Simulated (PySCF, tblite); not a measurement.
**C4H11AsGaN: geometry, infrared bands and NMR shifts**

What infrared bands and NMR shifts should C4H11AsGaN (`[H][As@OH14+]([H])([H])[Ga@H-]([C]#C)[N](C)C`) show?

The runs use tblite 0.8.0 and PySCF 2.14.0, with density-fitted response routines of our own; the level of theory stands in each step. All values are computed, except where a source is named. Atoms count from 0, in the outputs and in this text.

## (1) The molecule as given

18 atoms, charge 0, multiplicity 1; geometry from: force field or distance geometry start.

Bonds of the start (Å): C0–C1 1.21, C1–Ga2 1.94, Ga2–As3 2.46, Ga2–N4 1.93, N4–C5 1.47, N4–C6 1.46, C0–H7 1.06, Ga2–H8 1.61, As3–H9 1.57, As3–H10 1.55, As3–H11 1.57, C5–H12 1.10, C5–H13 1.11, C5–H14 1.12, C6–H15 1.12, C6–H16 1.11, C6–H17 1.11.

## (2) Optimising the geometry with GFN2-xTB

What the job is given:

```
{"job": {"kind": "relax", "xc": "GFN2-xTB", "basis": "xTB"}, "charge": 0, "multiplicity": 1}
C      3.430700     1.114600     0.479400
C      2.340100     0.604200     0.624600
Ga     0.611600    -0.238400     0.882600
As    -1.033400     1.483700     1.513100
N      0.056200    -1.096400    -0.756800
C     -0.141100    -0.093400    -1.819800
C     -1.183400    -1.839400    -0.547000
H      4.374100     1.577000     0.349100
H      0.708100    -1.339200     2.050600
H     -0.633200     2.062400     2.917700
H     -1.027900     2.601500     0.436200
H     -2.451700     0.813400     1.602400
H     -0.411000    -0.589500    -2.763100
H     -0.932500     0.629600    -1.548600
H      0.807000     0.471600    -1.987300
H     -1.028700    -2.612600     0.252800
H     -1.481300    -2.368700    -1.470400
H     -2.012400    -1.174200    -0.227000
```

Launch:

```sh
$ OMP_NUM_THREADS=1 python probes_run.py task.json out
```

This one command runs all jobs of the session in turn.

Standard output:

```text
step      E/eV     max force
  0    -557.92657    2.081
  1    -558.10209    1.803
  2    -558.38717    5.293
  3    -558.75554    1.967
  4    -558.92813    1.607
  5    -559.06754    0.679
  6    -559.09210    0.436
  7    -559.11316    0.407
  8    -559.12404    0.324
  9    -559.14038    0.285
 10    -559.15446    0.316
 11    -559.16755    0.323
 12    -559.17744    0.287
 13    -559.18679    0.264
 14    -559.19709    0.275
 15    -559.20806    0.301
 16    -559.21837    0.242
 17    -559.22716    0.274
 18    -559.23338    0.231
 19    -559.23687    0.125
 20    -559.23881    0.120
 21    -559.23995    0.084
 22    -559.24066    0.078
 23    -559.24131    0.068
 24    -559.24200    0.063
 25    -559.24269    0.064
 26    -559.24333    0.068
 27    -559.24392    0.059
 28    -559.24449    0.056
 29    -559.24498    0.057
 30    -559.24528    0.036
 31    -559.24542    0.025
 32    -559.24553    0.026
 33    -559.24568    0.031
 34    -559.24590    0.039
 35    -559.24617    0.042
 36    -559.24647    0.046
 37    -559.24675    0.045
 38    -559.24704    0.039
 39    -559.24732    0.038
 40    -559.24757    0.036
 41    -559.24780    0.035
 42    -559.24805    0.037
 43    -559.24830    0.041
 44    -559.24849    0.034
 45    -559.24861    0.025
 46    -559.24871    0.024
 47    -559.24886    0.042
 48    -559.24909    0.056
 49    -559.24939    0.066
 50    -559.24975    0.060
 51    -559.25016    0.060
 52    -559.25071    0.066
 53    -559.25159    0.104
 54    -559.25295    0.137
 55    -559.25499    0.151
 56    -559.25808    0.186
 57    -559.26276    0.272
 58    -559.26257    0.410
 59    -559.25304    0.511
 60    -559.27650    0.230
 61    -559.28329    0.172
 62    -559.29337    0.180
 63    -559.29912    0.401
 64    -559.31541    0.184
 65    -559.31962    0.180
 66    -559.33163    0.210
 67    -559.33459    0.458
 68    -559.33710    0.089
 69    -559.33805    0.074
 70    -559.33975    0.086
 71    -559.34050    0.071
 72    -559.34130    0.051
 73    -559.34170    0.045
 74    -559.34213    0.049
 75    -559.34263    0.057
 76    -559.34331    0.076
 77    -559.34423    0.083
 78    -559.34550    0.077
 79    -559.34703    0.091
 80    -559.34854    0.091
 81    -559.34959    0.060
 82    -559.35019    0.055
 83    -559.35077    0.083
 84    -559.35154    0.102
 85    -559.35233    0.078
 86    -559.35297    0.051
 87    -559.35341    0.053
 88    -559.35386    0.077
 89    -559.35438    0.072
 90    -559.35483    0.043
 91    -559.35514    0.034
 92    -559.35540    0.041
 93    -559.35573    0.043
 94    -559.35618    0.040
 95    -559.35655    0.038
 96    -559.35673    0.026
 97    -559.35682    0.024
 98    -559.35693    0.028
 99    -559.35709    0.031
100    -559.35727    0.039
101    -559.35743    0.036
102    -559.35752    0.023
103    -559.35758    0.018
104    -559.35764    0.019
105    -559.35772    0.030
106    -559.35784    0.041
107    -559.35801    0.046
108    -559.35830    0.043
109    -559.35871    0.051
110    -559.35913    0.042
111    -559.35947    0.034
112    -559.35971    0.037
113    -559.35991    0.038
114    -559.36008    0.030
115    -559.36018    0.018
116    -559.36024    0.018
117    -559.36028    0.017
118    -559.36033    0.016
119    -559.36036    0.014
120    -559.36039    0.016
121    -559.36042    0.016
122    -559.36046    0.016
123    -559.36055    0.023
124    -559.36071    0.029
125    -559.36095    0.027
126    -559.36116    0.028
127    -559.36129    0.025
128    -559.36136    0.025
129    -559.36144    0.026
130    -559.36154    0.023
131    -559.36162    0.015
132    -559.36167    0.014
133    -559.36169    0.011
134    -559.36171    0.009
```

Step by step: (not every step is listed)

| step | energy from step 0 (eV) | largest force (eV/Å) |
| --- | --- | --- |
| 0 | 0.0000 | 2.0812 |
| 1 | -0.1755 | 1.8033 |
| 2 | -0.4606 | 5.2928 |
| 3 | -0.8290 | 1.9670 |
| 4 | -1.0016 | 1.6069 |
| 5 | -1.1410 | 0.6788 |
| 6 | -1.1655 | 0.4364 |
| 7 | -1.1866 | 0.4074 |
| 8 | -1.1975 | 0.3237 |
| 20 | -1.3122 | 0.1197 |
| 32 | -1.3190 | 0.0261 |
| 44 | -1.3219 | 0.0336 |
| 56 | -1.3315 | 0.1861 |
| 68 | -1.4105 | 0.0894 |
| 80 | -1.4220 | 0.0910 |
| 92 | -1.4288 | 0.0405 |
| 104 | -1.4311 | 0.0187 |
| 116 | -1.4337 | 0.0185 |
| 128 | -1.4348 | 0.0253 |
| 129 | -1.4349 | 0.0264 |
| 130 | -1.4350 | 0.0231 |
| 131 | -1.4351 | 0.0147 |
| 132 | -1.4351 | 0.0139 |
| 133 | -1.4351 | 0.0114 |
| 134 | -1.4351 | 0.0088 |

Close pairs (by a distance rule), those that changed most:

| bond | before (Å) | after (Å) | change (Å) |
| --- | --- | --- | --- |
| Ga2–As3 | 2.464 | 2.813 | +0.349 |
| Ga2–N4 | 1.932 | 1.839 | -0.093 |
| As3–H11 | 1.571 | 1.491 | -0.080 |
| As3–H10 | 1.552 | 1.488 | -0.064 |
| Ga2–H8 | 1.608 | 1.546 | -0.062 |
| As3–H9 | 1.571 | 1.517 | -0.054 |
| N4–C5 | 1.475 | 1.445 | -0.029 |
| C6–H15 | 1.123 | 1.096 | -0.027 |

The next job starts from the end point, and lists it.

## (3) Harmonic vibrations with GFN2-xTB

What the job is given:

```
{"job": {"kind": "ir", "xc": "GFN2-xTB", "basis": "xTB"}, "charge": 0, "multiplicity": 1}
C      3.488171     1.231181     0.400526
C      2.525775     0.517275     0.555629
Ga     0.985881    -0.654638     0.815130
As    -0.799978     1.255375     1.851440
N     -0.244388    -0.781051    -0.546027
C     -0.196619    -0.033737    -1.782336
C     -1.349339    -1.711457    -0.479050
H      4.327627     1.857348     0.266364
H      0.909316    -1.744408     1.909028
H     -1.428753     2.389282     2.638043
H     -0.607869     2.173061     0.696171
H     -2.150960     0.877299     1.346925
H     -0.130486    -0.697741    -2.654917
H     -1.092266     0.594302    -1.903706
H      0.684894     0.614595    -1.768466
H     -1.292264    -2.257494     0.469575
H     -1.320857    -2.435437    -1.304352
H     -2.316646    -1.187437    -0.521631
```

Standard output:

```text
mode    cm-1     km/mol
  1      42.8      0.07
  2      45.4      2.60
  3      53.8      1.01
  4      66.3      0.20
  5      78.9      1.81
  6      98.9      0.13
  7     116.1     20.66
  8     166.5      1.99
  9     188.8     14.93
 10     213.0      4.40
 11     230.8     17.73
 12     240.0      4.35
 13     242.2     19.59
 14     267.8     19.44
 15     295.5     13.04
 16     425.9    170.60
 17     440.3     31.02
 18     507.9     37.59
 19     567.8    152.38
 20     677.6     33.33
 21     680.7     40.14
 22     963.9    130.71
 23     969.1    244.59
 24    1013.2    172.21
 25    1016.1    103.86
 26    1051.8      0.72
 27    1090.5      0.13
 28    1120.7      0.60
 29    1186.7     44.06
 30    1240.1     11.41
 31    1407.6      0.53
 32    1414.5      2.13
 33    1460.2      1.91
 34    1469.2      5.84
 35    1497.2      9.08
 36    1503.4      0.47
 37    1698.4    338.90
 38    1810.5   1046.03
 39    1986.1    524.91
 40    2013.9    386.62
 41    2140.1     22.31
 42    2834.5     76.74
 43    2839.7    113.25
 44    2881.9     18.81
 45    2887.9    157.74
 46    2915.7     37.24
 47    2940.2     31.48
 48    3313.0      1.86
```

The strongest bands and the atoms that carry them (share of the mass-weighted mode):

| cm⁻¹ | km/mol | atoms |
| --- | --- | --- |
| 426 | 170.6 | H8 93 % |
| 969 | 244.6 | H10 18 %, H11 16 %, N4 13 %, C6 12 % |
| 1013 | 172.2 | H11 51 %, H9 31 %, H10 18 % |
| 1698 | 338.9 | H8 98 % |
| 1810 | 1046.0 | H9 99 % |
| 1986 | 524.9 | H11 93 % |
| 2014 | 386.6 | H10 93 % |
| 2888 | 157.7 | H16 47 %, H12 32 % |

## (4) Chemical shifts: PBE0/pcSseg-1

Same as in step 3 but for these lines:

```diff
@@ -1,2 +1,2 @@
-{"job": {"kind": "ir", "xc": "GFN2-xTB", "basis": "xTB"}, "charge": 0, "multiplicity": 1}
+{"job": {"kind": "nmr", "xc": "PBE0", "basis": "pcSseg-1"}, "charge": 0, "multiplicity": 1}
 C      3.488171     1.231181     0.400526
```

With the program's defaults for keys left out, this is: GIAO PBE0/pcSseg-1 NMR shielding, non-relativistic, gas phase.

Standard output:

```text
coarse grid: 67784 points
cycle   1  E = -4373.0552531238  dE = -9.048e-01  |g| = 1.260e+00  |ddm| = 3.995e+00
cycle   2  E = -4372.9179757554  dE =  1.373e-01  |g| = 1.457e+00  |ddm| = 1.715e+00
cycle   3  E = -4373.1697824878  dE = -2.518e-01  |g| = 3.203e-01  |ddm| = 1.250e+00
cycle   4  E = -4373.1894651331  dE = -1.968e-02  |g| = 1.086e-01  |ddm| = 3.204e-01
cycle   5  E = -4373.1915550795  dE = -2.090e-03  |g| = 2.615e-02  |ddm| = 1.078e-01
cycle   6  E = -4373.1916540359  dE = -9.896e-05  |g| = 1.109e-02  |ddm| = 2.550e-02
cycle   7  E = -4373.1916813665  dE = -2.733e-05  |g| = 3.800e-03  |ddm| = 9.309e-03
cycle   8  E = -4373.1916847025  dE = -3.336e-06  |g| = 5.315e-04  |ddm| = 2.864e-03
final grid: 141280 points
cycle   9  E = -4373.1917089869  dE = -8.146e-08  |g| = 7.365e-04  |ddm| = 3.188e-03
cycle  10  E = -4373.1917086966  dE =  2.903e-07  |g| = 1.317e-03  |ddm| = 1.623e-03
cycle  11  E = -4373.1917091053  dE = -4.087e-07  |g| = 2.487e-04  |ddm| = 9.996e-04
cycle  12  E = -4373.1917091199  dE = -1.456e-08  |g| = 2.415e-05  |ddm| = 1.950e-04
cycle  13  E = -4373.1917091200  dE = -9.277e-11  |g| = 1.424e-05  |ddm| = 3.036e-05
converged SCF energy = -4373.1917091200

GIAO shielding tensors (ppm)
atom      isotropic    diamagn.    paramagn.     s11        s22        s33       span
  0 C       83.482     261.521    -178.039     -3.150     -1.469    255.065    258.215
  1 C       91.174     263.919    -172.745     -9.415     -5.954    288.891    298.306
  2 Ga    1447.123    2639.060   -1191.937   1320.846   1453.940   1566.583    245.736
  3 As    1942.159    2877.921    -935.762   1856.012   1965.386   2005.079    149.067
  4 N      191.108     330.577    -139.469    120.087    215.767    237.470    117.383
  5 C      142.516     246.228    -103.712    117.502    127.662    182.384     64.882
  6 C      141.616     244.306    -102.689    117.508    125.143    182.198     64.690
  7 H       29.888      33.496      -3.609     24.407     24.502     40.753     16.345
  8 H       26.766      28.071      -1.304     20.819     21.665     37.816     16.997
  9 H       28.408      27.927       0.481     20.725     21.480     43.020     22.295
 10 H       29.098      31.530      -2.432     21.898     25.706     39.691     17.793
 11 H       29.347      30.931      -1.584     21.174     25.818     41.049     19.875
 12 H       28.957      29.491      -0.534     24.370     25.999     36.501     12.131
 13 H       29.031      31.281      -2.250     23.920     27.798     35.376     11.456
 14 H       27.966      31.557      -3.590     22.692     28.081     33.127     10.435
 15 H       28.373      29.789      -1.416     23.702     27.099     34.318     10.616
 16 H       28.896      28.397       0.499     24.048     26.101     36.539     12.492
 17 H       29.033      30.052      -1.018     23.756     27.996     35.347     11.591
```

Wall time 92 s (1 thread of Arm Neoverse N1, shared host); peak memory 1 GiB.

Shifts follow as δ = σ(reference) − σ, with reference shieldings (ppm) from runs at the same level and on the same kind of geometry: ¹H TMS 31.72, ¹³C TMS 186.9, ¹⁵N NH3 267.7, ⁷⁵As AsH3 1989. The references are single molecules in the gas phase, so shifts against H2O, NH3 or PH3 are not on the usual liquid scales. Shifts against hydride references such as AlH4− lie on their own scale. Atoms listed in one row are averaged.

| atoms | environment | σ (ppm) | δ (ppm) |
| --- | --- | --- | --- |
| C0 | carbon bonded to C, H | 83.5 | 103.4 |
| C1 | carbon bonded to C, Ga | 91.2 | 95.8 |
| C5, C6 | carbon bonded to N, 3 H | 142.1 | 44.9 |
| H8 | hydrogen on a Ga bonded to C, As, N | 26.77 | 4.95 |
| H9 | hydrogen on an arsenic bonded to Ga | 28.41 | 3.31 |
| H12, H13, H14, H15, H16, H17 | hydrogen on a carbon bonded to N | 28.71 | 3.01 |
| H10 | hydrogen on an arsenic bonded to Ga | 29.10 | 2.62 |
| H11 | hydrogen on an arsenic bonded to Ga | 29.35 | 2.37 |
| H7 | hydrogen on a carbon bonded to C | 29.89 | 1.83 |
| Ga2 | Ga bonded to C, As, N, H | 1447 | – |
| As3 | arsenic bonded to Ga, 3 H | 1942 | 47 |
| N4 | nitrogen bonded to 2 C, Ga | 191.1 | 76.6 |

The run also stored atomic charges by several schemes (e):

| atoms | Mulliken | IAO | Hirshfeld | ESP fit |
| --- | --- | --- | --- | --- |
| C0 | -0.27 | -0.21 | -0.11 | -0.36 |
| C1 | -0.24 | -0.30 | -0.20 | -0.20 |
| Ga2 | 0.90 | 0.55 | 0.38 | 0.48 |
| As3 | -0.20 | 0.20 | 0.17 | -0.01 |
| N4 | -0.91 | -0.45 | -0.19 | -0.08 |
| C5, C6 | -0.06 | -0.29 | -0.08 | -0.34 |

Mayer bond orders: C0–C1 2.64, C1–Ga2 0.74, Ga2–As3 0.18, Ga2–N4 0.78, N4–C5 0.97, N4–C6 0.98.

## (5) Summary of results

```
                                 quantity                                   value
strongest single infrared mode (GFN2-xTB)                  1810 cm⁻¹, 1046 km/mol
             zero-point energy (GFN2-xTB)                           77.6 kcal/mol
   ¹³C shifts against TMS (PBE0/pcSseg-1)                   103.4, 95.8, 44.9 ppm
    ¹H shifts against TMS (PBE0/pcSseg-1)  4.95, 3.31, 3.01, 2.62, 2.37, 1.83 ppm
 ⁷⁵As shifts against AsH3 (PBE0/pcSseg-1)                                  47 ppm
   ¹⁵N shifts against NH3 (PBE0/pcSseg-1)                                76.6 ppm
         shieldings of Ga (PBE0/pcSseg-1)                          Ga2 1447.1 ppm
```

What this shows: Over 134 steps the energy fell by 1.435 eV; of the bonded pairs, Ga2–As3 changed most, 2.464 to 2.813 Å. All 48 modes are real, so the xTB geometry is a minimum. The strongest single mode, at 1810 cm⁻¹, moves mainly H9. Unscaled tight-binding wavenumbers are off by several per cent, some by more. Its intensities can rank the bands wrongly. At PBE0/pcSseg-1: The largest span, 298 ppm, is at C1, where the paramagnetic term is -173 ppm. Spin-orbit coupling is left out, which matters for shieldings and couplings at and beside the heavy atoms.
